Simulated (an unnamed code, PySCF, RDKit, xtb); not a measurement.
# Solving SiN2H7O+, step by step, part 2 of 2

Task: start from the formula SiN2H7O+ (charge +1), draw up candidate structures, narrow them down in stages, and characterise the one that lies lowest at 298.15 K.

xtb, the unnamed code and PySCF; isolated molecules. Earlier steps stand in the parts before.

**11. c679a at MP2/def2-TZVPP**

File input.yaml:

```yaml
crystal:
  periodic: [false, false, false]
  atoms:
    - {symbol: "N", position_ang: [-1.440368, -0.882120, -2.323096]}
    - {symbol: "N", position_ang: [-0.841935, -2.913983, -0.316472]}
    - {symbol: O, position_ang: [0.650234, -0.824418, -0.413687]}
    - {symbol: Si, position_ang: [-0.150242, -1.646714, -1.572052]}
    - {symbol: H, position_ang: [-1.668242, -1.039835, -3.299977]}
    - {symbol: H, position_ang: [-1.964632, -0.109722, -1.923608]}
    - {symbol: H, position_ang: [0.605575, -2.511452, -2.495594]}
    - {symbol: H, position_ang: [1.196875, -0.051437, -0.595764]}
    - {symbol: H, position_ang: [-1.275025, -2.427415, 0.478601]}
    - {symbol: H, position_ang: [-1.550792, -3.537664, -0.718175]}
    - {symbol: H, position_ang: [-0.097377, -3.502173, 0.077964]}
basis:
  gaussian:
    orbitals: def2-TZVPP
total_charge: 1
correlation:
  method: mp2
  frozen_orbitals: {H: 0, "N": 1, O: 1, Si: 5}
```

Command:

```bash
$ dft run input.yaml --threads 2 --pin off --max-ram 4350MiB --events-out events.jsonl --progress --plain --runs-dir runs
```

Standard output, cut to the lines that bear on the results:

```text
Warning: RAYON_NUM_THREADS=2 ignored (pool sized by the plan → 2); use --threads N
Functional definition: HF
  name "HF"
[...]
1361 factors; integrals over basis functions are off by at most 1.2e-3 eV
[...]
mean field -12973.78821803 eV, -476.7779230630 hartree, gradient 2.8e-6 eV, S^2 0.000000; 0 other end points of the search recorded, 0 dependent functions left out
8 core orbitals not correlated: weight in the atoms' cores, before any rotation towards them, 1.000 or more for the frozen orbitals, at most 0.000 for the correlated occupied ones
reference -12973.78821803 eV, -476.7779230630 hartree; 13, 13 occupied and 212, 212 virtual orbitals, 1361 factors
second order -21.50661542 eV of doubles, -0.00000000 eV of singles
Total energy: -12995.29483345 eV, -477.5682766020 hartree
```

Run time: 4.5 s. Hardware: 2 threads of Arm Neoverse V2, shared host.

**12. c881a at CCSD(T)/def2-SVP**

File input.yaml:

```yaml
crystal:
  periodic: [false, false, false]
  atoms:
    - symbol: "N"
      position_ang: [-1.692489, -0.954508, -0.574857]
    - symbol: N
      position_ang: [0.520361, -1.667109, -2.206436]
    - symbol: O
      position_ang: [-0.674526, -3.375223, -0.608892]
    - symbol: Si
      position_ang: [0.073973, -1.919586, -0.229520]
    - symbol: H
      position_ang: [-2.171159, -0.886826, 0.330432]
    - symbol: H
      position_ang: [-2.310409, -1.511718, -1.177263]
    - symbol: H
      position_ang: [-1.653635, 0.003419, -0.937267]
    - symbol: H
      position_ang: [1.460092, -2.055116, -2.346512]
    - symbol: H
      position_ang: [-0.103909, -2.222918, -2.803579]
    - symbol: H
      position_ang: [0.561159, -0.710191, -2.571316]
    - symbol: H
      position_ang: [-0.500300, -4.135037, -0.040956]
basis:
  gaussian:
    orbitals: def2-SVP
total_charge: 1
correlation:
  method: ccsd_t
  frozen_orbitals: {H: 0, "N": 1, O: 1, Si: 5}
```

Command:

```bash
$ dft run input.yaml --threads 2 --pin off --max-ram 4350MiB --events-out events.jsonl --progress --plain --runs-dir runs
```

Standard output, cut to the lines that bear on the results:

```text
Warning: RAYON_NUM_THREADS=2 ignored (pool sized by the plan → 2); use --threads N
[... 2 set-up lines as earlier in the session ...]
[...]
948 factors; integrals over basis functions are off by at most 1.1e-3 eV
[...]
mean field -12963.21049002 eV, -476.3891987286 hartree, gradient 2.6e-6 eV, S^2 0.000000; 0 other end points of the search recorded, 0 dependent functions left out
8 core orbitals not correlated: weight in the atoms' cores, before any rotation towards them, 1.000 or more for the frozen orbitals, at most 0.000 for the correlated occupied ones
reference -12963.21049002 eV, -476.3891987286 hartree; 13, 13 occupied and 74, 74 virtual orbitals, 948 factors
second order -17.31341352 eV of doubles, -0.00000000 eV of singles
cycle   1  -17.94561118 eV  change   -6.3e-1 eV  update   9.2e-2
[...]
cycle   9  -18.49190916 eV  change   -7.0e-7 eV  update   1.8e-5
perturbative correction -0.44525162 eV, -0.0163626951 hartree
Total energy: -12982.14765080 eV, -477.0851265512 hartree
```

Run time: 5.7 s. Hardware: 2 threads of Arm Neoverse V2, shared host.

**13. The ranking**

Energies in kcal/mol from c679a; G adds the thermal terms to the CCSD(T)/def2-SVP + MP2/def2-TZVPP - MP2/def2-SVP energy. The columns left of the relaxed level are at the tight-binding geometries.

| label | SMILES | spin | GFN2-xTB | HF/STO-3G | r2SCAN-D4/def2-SVP | PBE0-D3(BJ)/def2-SVP | HF/def2-SVP | MP2/def2-SVP | CCSD(T)/def2-SVP + MP2/def2-TZVPP - MP2/def2-SVP | G | share at equilibrium | T1 |
| --- | --- | --- | --- | --- | --- | --- | --- | --- | --- | --- | --- | --- |
| c679a | N[Si@H]([NH3+])O | singlet | 0.0 | 0.0 | 0.0 | 0.0 | 0.0 | 0.0 | 0.0 | 0.0 | 100.0 % | 0.010 |
| c945a | N[SiH](N)[OH2+] | singlet | 22.0 | 11.9 | 21.2 | 21.9 | 22.3 | 22.9 | 24.3 | 23.2 | < 0.1 % | 0.010 |
| c881a | [NH3][Si]([NH3])[OH] ‡ | singlet | 38.9 | 3.4 | 21.4 | 20.5 | 27.6 | 23.0 | 25.7 | 27.5 | < 0.1 % | 0.011 |

‡ marks the bonded skeleton alone, with all bonds drawn single: no Lewis structure was assigned that passes a check against the bond lengths.

Lowest found: c679a, `N[Si@H]([NH3+])O`, a singlet of point group C1. Bond lengths: N1–Si4 1.677 Å, N2–Si4 1.913 Å, O3–Si4 1.631 Å, N1–H5 1.015 Å, N1–H6 1.015 Å, Si4–H7 1.474 Å, O3–H8 0.964 Å, N2–H9 1.028 Å, N2–H10 1.026 Å, N2–H11 1.028 Å. Some angles: N1–Si4–N2 108.5°, N1–Si4–O3 117.8°, N2–Si4–O3 92.6°, N1–Si4–H7 112.4°, N2–Si4–H7 102.0°, O3–Si4–H7 119.3°, Si4–N1–H5 122.2°, Si4–N1–H6 124.6°, Si4–N2–H9 110.3°, Si4–N2–H10 113.3°.

```xyz
11

N    -1.4404   -0.8821   -2.3231
N    -0.8419   -2.9140   -0.3165
O     0.6502   -0.8244   -0.4137
Si   -0.1502   -1.6467   -1.5721
H    -1.6682   -1.0398   -3.3000
H    -1.9646   -0.1097   -1.9236
H     0.6056   -2.5115   -2.4956
H     1.1969   -0.0514   -0.5958
H    -1.2750   -2.4274    0.4786
H    -1.5508   -3.5377   -0.7182
H    -0.0974   -3.5022    0.0780
```

**14. Density, orbitals and dipole (PBE0/def2-TZVPD)**

File input.yaml:

```yaml
crystal:
  periodic: [false, false, false]
  atoms:
    - {symbol: "N", position_ang: [-1.440368, -0.882120, -2.323096]}
    - {symbol: "N", position_ang: [-0.841935, -2.913983, -0.316472]}
    - {symbol: O, position_ang: [0.650234, -0.824418, -0.413687]}
    - {symbol: Si, position_ang: [-0.150242, -1.646714, -1.572052]}
    - {symbol: H, position_ang: [-1.668242, -1.039835, -3.299977]}
    - {symbol: H, position_ang: [-1.964632, -0.109722, -1.923608]}
    - {symbol: H, position_ang: [0.605575, -2.511452, -2.495594]}
    - {symbol: H, position_ang: [1.196875, -0.051437, -0.595764]}
    - {symbol: H, position_ang: [-1.275025, -2.427415, 0.478601]}
    - {symbol: H, position_ang: [-1.550792, -3.537664, -0.718175]}
    - {symbol: H, position_ang: [-0.097377, -3.502173, 0.077964]}
basis:
  gaussian: {orbitals: def2-TZVPD}
total_charge: 1
hamiltonian: {xc: {name: PBE0}}
output: {forces: true, orbitals: {seedname: orbitals}}
```

Command:

```bash
$ dft run input.yaml --threads 2 --pin off --max-ram 4350MiB --events-out events.jsonl --progress --plain --runs-dir runs
```

Standard output, cut to the lines that bear on the results:

```text
Warning: RAYON_NUM_THREADS=2 ignored (pool sized by the plan → 2); use --threads N
[... 2 set-up lines as earlier in the session ...]
[...]
1195 factors; their error is unknown
[...]
mean field -13009.04569343 eV, -478.0736113856 hartree, gradient 1.7e-5 eV, S^2 0.000000; 0 other end points of the search recorded, 0 dependent functions left out
[...]
reference -13009.04573246 eV, -478.0736128199 hartree; 21, 21 occupied and 199, 199 virtual orbitals, 1195 factors
[...]
Atom 6 at     0.605575    -2.511452    -2.495594 Å, force    -0.030771     0.086601     0.051193 eV/Å
Atom 7 at     1.196875    -0.051437    -0.595764 Å, force    -0.103864    -0.136352     0.006779 eV/Å
Atom 8 at    -1.275025    -2.427415     0.478601 Å, force     0.095914    -0.100679    -0.205471 eV/Å
Atom 9 at    -1.550792    -3.537664    -0.718175 Å, force     0.178825     0.167873     0.071852 eV/Å
Atom 10 at    -0.097377    -3.502173     0.077964 Å, force    -0.163235     0.148129    -0.116029 eV/Å
Dipole moment:    -0.320844    -0.461074     0.186176 e Å
```

Run time: 7.2 s. Hardware: 2 threads of Arm Neoverse V2, shared host.

**15. Frequencies after a tight-binding relaxation (GFN2-xTB)**

File start.xyz:

```xyz
11
c679a
N     -1.440368    -0.882120    -2.323096
N     -0.841935    -2.913983    -0.316472
O      0.650234    -0.824418    -0.413687
Si    -0.150242    -1.646714    -1.572052
H     -1.668242    -1.039835    -3.299977
H     -1.964632    -0.109722    -1.923608
H      0.605575    -2.511452    -2.495594
H      1.196875    -0.051437    -0.595764
H     -1.275025    -2.427415     0.478601
H     -1.550792    -3.537664    -0.718175
H     -0.097377    -3.502173     0.077964
```

Command:

```bash
$ xtb start.xyz --gfn 2 --ohess tight --chrg 1
```

Standard output, cut to the lines that bear on the results:

```text
[...]
         ::                     SUMMARY                     ::
         :::::::::::::::::::::::::::::::::::::::::::::::::::::
         :: total energy             -14.878975485080 Eh    ::
         :: gradient norm              0.000250500447 Eh/a0 ::
         :: HOMO-LUMO gap              5.992026167518 eV    ::
         ::.................................................::
         :: SCC energy               -15.039212190946 Eh    ::
         :: -> isotropic ES            0.127089608814 Eh    ::
         :: -> anisotropic ES         -0.001093897035 Eh    ::
         :: -> anisotropic XC         -0.001048034985 Eh    ::
         :: -> dispersion             -0.004504654474 Eh    ::
         :: repulsion energy           0.160236705866 Eh    ::
         :: add. restraining           0.000000000000 Eh    ::
         :: total charge               1.000000000000 e     ::
         :::::::::::::::::::::::::::::::::::::::::::::::::::::
[...]
          | TOTAL ENERGY              -14.878975485080 Eh   |
          | TOTAL ENTHALPY            -14.785763458988 Eh   |
          | TOTAL FREE ENERGY         -14.824582426876 Eh   |
          | GRADIENT NORM               0.000250513258 Eh/α |
[...]
```

**16. Electronic excitations (TD-PBE0/def2-SVPD)**

An in-house driver calls PySCF's response routines at TD-PBE0/def2-SVPD; it has no typed input.

Standard output:

```text
coarse grid: 9176 points
cycle   1  E = -477.6052669858  dE =  5.463e-01  |g| = 7.129e-01  |ddm| = 4.275e+00
cycle   2  E = -477.4732495696  dE =  1.320e-01  |g| = 1.086e+00  |ddm| = 1.807e+00
cycle   3  E = -477.7043360326  dE = -2.311e-01  |g| = 8.200e-02  |ddm| = 1.069e+00
cycle   4  E = -477.7051914747  dE = -8.554e-04  |g| = 4.984e-02  |ddm| = 1.375e-01
cycle   5  E = -477.7057143489  dE = -5.229e-04  |g| = 5.537e-03  |ddm| = 5.338e-02
cycle   6  E = -477.7057203852  dE = -6.036e-06  |g| = 2.169e-03  |ddm| = 7.822e-03
final grid: 82728 points
cycle   7  E = -477.7594432926  dE = -1.761e-05  |g| = 7.960e-03  |ddm| = 5.173e-02
cycle   8  E = -477.7594259431  dE =  1.735e-05  |g| = 1.224e-02  |ddm| = 1.983e-02
cycle   9  E = -477.7594563872  dE = -3.044e-05  |g| = 6.075e-04  |ddm| = 1.123e-02
cycle  10  E = -477.7594564562  dE = -6.899e-08  |g| = 1.564e-04  |ddm| = 6.503e-04
cycle  11  E = -477.7594564611  dE = -4.955e-09  |g| = 3.914e-05  |ddm| = 2.579e-04
cycle  12  E = -477.7594564615  dE = -3.312e-10  |g| = 1.343e-05  |ddm| = 6.453e-05
converged SCF energy = -477.7594564615

Static polarisability (au): isotropic 42.178, principal 39.506 42.117 44.910

Singlet excitations
state   eV       nm        f      main configurations
  1   7.2847    170.2   0.05117   H->L 0.86, H->L+1 0.12
  2   7.6781    161.5   0.06308   H->L+1 0.85, H->L 0.12
  3   7.9531    155.9   0.02229   H->L+2 0.96
  4   8.6769    142.9   0.02704   H-1->L+1 0.60, H-1->L 0.35
  5   8.7585    141.6   0.02092   H-1->L 0.55, H-1->L+1 0.30
  6   8.8644    139.9   0.01377   H->L+3 0.59, H->L+4 0.12
  7   9.0667    136.7   0.01058   H->L+4 0.64, H->L+3 0.24
  8   9.3114    133.2   0.01267   H->L+5 0.83, H->L+4 0.11

Triplet excitations (Tamm-Dancoff, eV): 6.8193 7.0224 7.6188
```

The roots found:

| excited state | energy (eV) | strength |
| --- | --- | --- |
| 1 | 7.285 | 0.0512 |
| 2 | 7.678 | 0.0631 |
| 3 | 7.953 | 0.0223 |
| 4 | 8.677 | 0.0270 |
| 5 | 8.758 | 0.0209 |
| 6 | 8.864 | 0.0138 |
| 7 | 9.067 | 0.0106 |
| 8 | 9.311 | 0.0127 |

**17. NMR shieldings (GIAO PBE0/pcSseg-1)**

An in-house driver calls PySCF's response routines at GIAO PBE0/pcSseg-1; it has no typed input.

Standard output:

```text
coarse grid: 9176 points
cycle   1  E = -477.8091598727  dE =  5.804e-01  |g| = 7.554e-01  |ddm| = 2.792e+00
cycle   2  E = -477.6836285811  dE =  1.255e-01  |g| = 1.118e+00  |ddm| = 1.229e+00
cycle   3  E = -477.9137597633  dE = -2.301e-01  |g| = 8.130e-02  |ddm| = 8.351e-01
cycle   4  E = -477.9145681134  dE = -8.084e-04  |g| = 4.818e-02  |ddm| = 7.475e-02
cycle   5  E = -477.9150201394  dE = -4.520e-04  |g| = 6.325e-03  |ddm| = 3.093e-02
cycle   6  E = -477.9150272470  dE = -7.108e-06  |g| = 2.171e-03  |ddm| = 5.011e-03
final grid: 82728 points
cycle   7  E = -477.9389331501  dE = -1.618e-05  |g| = 8.868e-03  |ddm| = 1.296e-02
cycle   8  E = -477.9389141010  dE =  1.905e-05  |g| = 1.340e-02  |ddm| = 1.287e-02
cycle   9  E = -477.9389480998  dE = -3.400e-05  |g| = 6.484e-04  |ddm| = 7.963e-03
cycle  10  E = -477.9389481663  dE = -6.650e-08  |g| = 2.127e-04  |ddm| = 4.848e-04
cycle  11  E = -477.9389481747  dE = -8.357e-09  |g| = 4.331e-05  |ddm| = 1.510e-04
cycle  12  E = -477.9389481750  dE = -2.906e-10  |g| = 1.322e-05  |ddm| = 3.953e-05
converged SCF energy = -477.9389481750

GIAO shielding tensors (ppm)
atom      isotropic    diamagn.    paramagn.     s11        s22        s33       span
  0 N      224.811     320.771     -95.960    197.007    217.603    259.823     62.816
  1 N      213.498     320.556    -107.057    198.840    214.442    227.213     28.373
  2 O      283.802     394.804    -111.002    260.235    286.708    304.463     44.228
  3 Si     383.800     880.474    -496.675    330.199    384.495    436.705    106.505
  4 H       28.678      26.447       2.230     22.447     23.873     39.714     17.267
  5 H       28.917      32.738      -3.821     22.307     24.619     39.824     17.516
  6 H       25.992      26.195      -0.203     22.491     23.506     31.980      9.490
  7 H       27.985      32.325      -4.341     20.116     21.465     42.374     22.258
  8 H       27.570      32.308      -4.738     22.248     24.098     36.365     14.117
  9 H       28.055      23.758       4.297     22.264     23.672     38.229     15.965
 10 H       27.555      27.130       0.425     21.524     23.412     37.730     16.206
```

Isotropic shieldings, averaged over atoms that the bond graph makes equivalent (absolute, not shifts):

| atoms | shielding (ppm) |
| --- | --- |
| N1 | 224.8 |
| N2 | 213.5 |
| O3 | 283.8 |
| Si4 | 383.8 |
| H5, H6 | 28.80 |
| H7 | 25.99 |
| H8 | 27.98 |
| H9, H10, H11 | 27.73 |

**18. One electron fewer at the same geometry (PBE0/def2-TZVPD)**

File input.yaml:

```yaml
crystal:
  periodic: [false, false, false]
  atoms:
    - symbol: N
      position_ang: [-1.440368, -0.882120, -2.323096]
    - symbol: N
      position_ang: [-0.841935, -2.913983, -0.316472]
    - symbol: O
      position_ang: [0.650234, -0.824418, -0.413687]
    - symbol: Si
      position_ang: [-0.150242, -1.646714, -1.572052]
    - symbol: H
      position_ang: [-1.668242, -1.039835, -3.299977]
    - symbol: H
      position_ang: [-1.964632, -0.109722, -1.923608]
    - symbol: H
      position_ang: [0.605575, -2.511452, -2.495594]
    - symbol: H
      position_ang: [1.196875, -0.051437, -0.595764]
    - symbol: H
      position_ang: [-1.275025, -2.427415, 0.478601]
    - symbol: H
      position_ang: [-1.550792, -3.537664, -0.718175]
    - symbol: H
      position_ang: [-0.097377, -3.502173, 0.077964]
basis:
  gaussian:
    orbitals: def2-TZVPD
magnetization:
  spin_polarized: true
  initial_magnetization: 1
total_charge: 2
hamiltonian:
  xc: {name: PBE0}
```

Command:

```bash
$ dft run input.yaml --threads 2 --pin off --max-ram 4350MiB --events-out events.jsonl --progress --plain --runs-dir runs
```

Standard output, cut to the lines that bear on the results:

```text
Warning: RAYON_NUM_THREADS=2 ignored (pool sized by the plan → 2); use --threads N
[... 2 set-up lines as earlier in the session ...]
[...]
1195 factors; their error is unknown
[...]
mean field -12993.78366505 eV, -477.5127421877 hartree, gradient 1.9e-5 eV, S^2 0.755758; 2 other end points of the search recorded, 0 dependent functions left out
reference -12993.78369921 eV, -477.5127434429 hartree; 21, 20 occupied and 199, 200 virtual orbitals, 1195 factors
Total energy: -12993.78369921 eV, -477.5127434429 hartree
```

Run time: 12 s. Hardware: 2 threads of Arm Neoverse V2, shared host; peak memory 0.65 GiB.

Difference from the parent: 15.26 eV.

**19. One electron more at the same geometry (PBE0/def2-TZVPD)**

File input.yaml:

```yaml
crystal:
  periodic: [false, false, false]
  atoms:
    - {symbol: N, position_ang: [-1.440368, -0.882120, -2.323096]}
    - {symbol: "N", position_ang: [-0.841935, -2.913983, -0.316472]}
    - {symbol: O, position_ang: [0.650234, -0.824418, -0.413687]}
    - {symbol: Si, position_ang: [-0.150242, -1.646714, -1.572052]}
    - {symbol: H, position_ang: [-1.668242, -1.039835, -3.299977]}
    - {symbol: H, position_ang: [-1.964632, -0.109722, -1.923608]}
    - {symbol: H, position_ang: [0.605575, -2.511452, -2.495594]}
    - {symbol: H, position_ang: [1.196875, -0.051437, -0.595764]}
    - {symbol: H, position_ang: [-1.275025, -2.427415, 0.478601]}
    - {symbol: H, position_ang: [-1.550792, -3.537664, -0.718175]}
    - {symbol: H, position_ang: [-0.097377, -3.502173, 0.077964]}
basis:
  gaussian: {orbitals: def2-TZVPD}
magnetization: {spin_polarized: true, initial_magnetization: 1}
hamiltonian: {xc: pbe0}
scf: {lower_state_search: "off"}
```

Command:

```bash
$ dft run input.yaml --threads 2 --pin off --max-ram 4350MiB --events-out events.jsonl --progress --plain --runs-dir runs
```

Standard output, cut to the lines that bear on the results:

```text
Warning: RAYON_NUM_THREADS=2 ignored (pool sized by the plan → 2); use --threads N
[... 2 set-up lines as earlier in the session ...]
[...]
1195 factors; their error is unknown
[...]
mean field -13012.40784332 eV, -478.1971681150 hartree, gradient 3.0e-6 eV, S^2 0.750446; 0 other end points of the search recorded, 0 dependent functions left out
reference -13012.40788719 eV, -478.1971697273 hartree; 22, 21 occupied and 198, 199 virtual orbitals, 1195 factors
Total energy: -13012.40788719 eV, -478.1971697273 hartree
Checks for a lower state left out: stability, starts, cluster_reference, orbital_swaps, neighbouring_geometries, increment
```

Run time: 8.7 s. Hardware: 2 threads of Arm Neoverse V2, shared host; peak memory 0.6 GiB.

Parent less the species with the added electron: 3.36 eV.

**20. The triplet at the same geometry (PBE0/def2-TZVPD)**

File input.yaml:

```yaml
crystal:
  periodic: [false, false, false]
  atoms:
    - symbol: "N"
      position_ang: [-1.440368, -0.882120, -2.323096]
    - symbol: N
      position_ang: [-0.841935, -2.913983, -0.316472]
    - symbol: O
      position_ang: [0.650234, -0.824418, -0.413687]
    - symbol: Si
      position_ang: [-0.150242, -1.646714, -1.572052]
    - symbol: H
      position_ang: [-1.668242, -1.039835, -3.299977]
    - symbol: H
      position_ang: [-1.964632, -0.109722, -1.923608]
    - symbol: H
      position_ang: [0.605575, -2.511452, -2.495594]
    - symbol: H
      position_ang: [1.196875, -0.051437, -0.595764]
    - symbol: H
      position_ang: [-1.275025, -2.427415, 0.478601]
    - symbol: H
      position_ang: [-1.550792, -3.537664, -0.718175]
    - symbol: H
      position_ang: [-0.097377, -3.502173, 0.077964]
basis:
  gaussian:
    orbitals: def2-TZVPD
hamiltonian:
  xc: pbe0
magnetization:
  spin_polarized: true
  initial_magnetization: 2
total_charge: 1
```

Command:

```bash
$ dft run input.yaml --threads 2 --pin off --max-ram 4350MiB --events-out events.jsonl --progress --plain --runs-dir runs
```

Standard output, cut to the lines that bear on the results:

```text
Warning: RAYON_NUM_THREADS=2 ignored (pool sized by the plan → 2); use --threads N
[... 2 set-up lines as earlier in the session ...]
[...]
1195 factors; their error is unknown
[...]
mean field -13002.14240151 eV, -477.8199200869 hartree, gradient 1.3e-5 eV, S^2 2.004028; 5 other end points of the search recorded, 0 dependent functions left out
reference -13002.14246209 eV, -477.8199223130 hartree; 22, 20 occupied and 198, 200 virtual orbitals, 1195 factors
Total energy: -13002.14246209 eV, -477.8199223130 hartree
```

It took 34 s on 2 threads of Arm Neoverse V2, shared host; peak memory 0.9 GiB.

It lies 6.90 eV above the singlet.

**21. Outcome**

The summary covers parts 1 to 2.

| quantity | value |
| --- | --- |
| lowest structure found | N[Si@H]([NH3+])O, singlet, C1 |
| next finalist | N[SiH](N)[OH2+], singlet, 23.2 kcal/mol higher in G |
| share at equilibrium, among the finalists | 100.0 % |
| funnel | 76 starts, 55 minima at GFN2-xTB, 8 screening runs, 1 rescued, 3 relaxed, 3 ranked |
| harmonic wavenumbers, lowest and highest (PBE0-D3(BJ)/def2-SVP) | 70 and 3912 cm⁻¹ |
| rotational constants, same geometry | 0.2215, 0.1796, 0.1182 cm⁻¹ |
| HOMO energy (PBE0/def2-TZVPD) | -12.87 eV |
| LUMO energy (PBE0/def2-TZVPD) | -4.68 eV |
| HOMO–LUMO gap (PBE0/def2-TZVPD) | 8.19 eV |
| lowest excitation (TD-PBE0/def2-SVPD) | 7.28 eV (f = 0.051) |
| strongest of the states computed, same level | 7.68 eV (f = 0.063) |
| lowest triplet excitation, same level, Tamm-Dancoff | 6.82 eV |
| vertical ionisation energy | 15.26 eV |
| vertical recombination energy (electron added) | 3.36 eV |
| vertical triplet less singlet | +6.90 eV |

What this shows: `N[Si@H]([NH3+])O` comes out lowest. The margin of 23.2 kcal/mol over the next finalist is beyond the usual error of the last level; it says nothing of structures that weren't ranked. GFN2-xTB, HF/STO-3G, r2SCAN-D4/def2-SVP, PBE0-D3(BJ)/def2-SVP, HF/def2-SVP and MP2/def2-SVP already put its bonding pattern lowest among the structures in one piece. The search is not exhaustive (a finite list of starts, one conformer a finalist), so a lower isomer can't be ruled out. Patterns outside the rules of the enumeration were met only by chance.
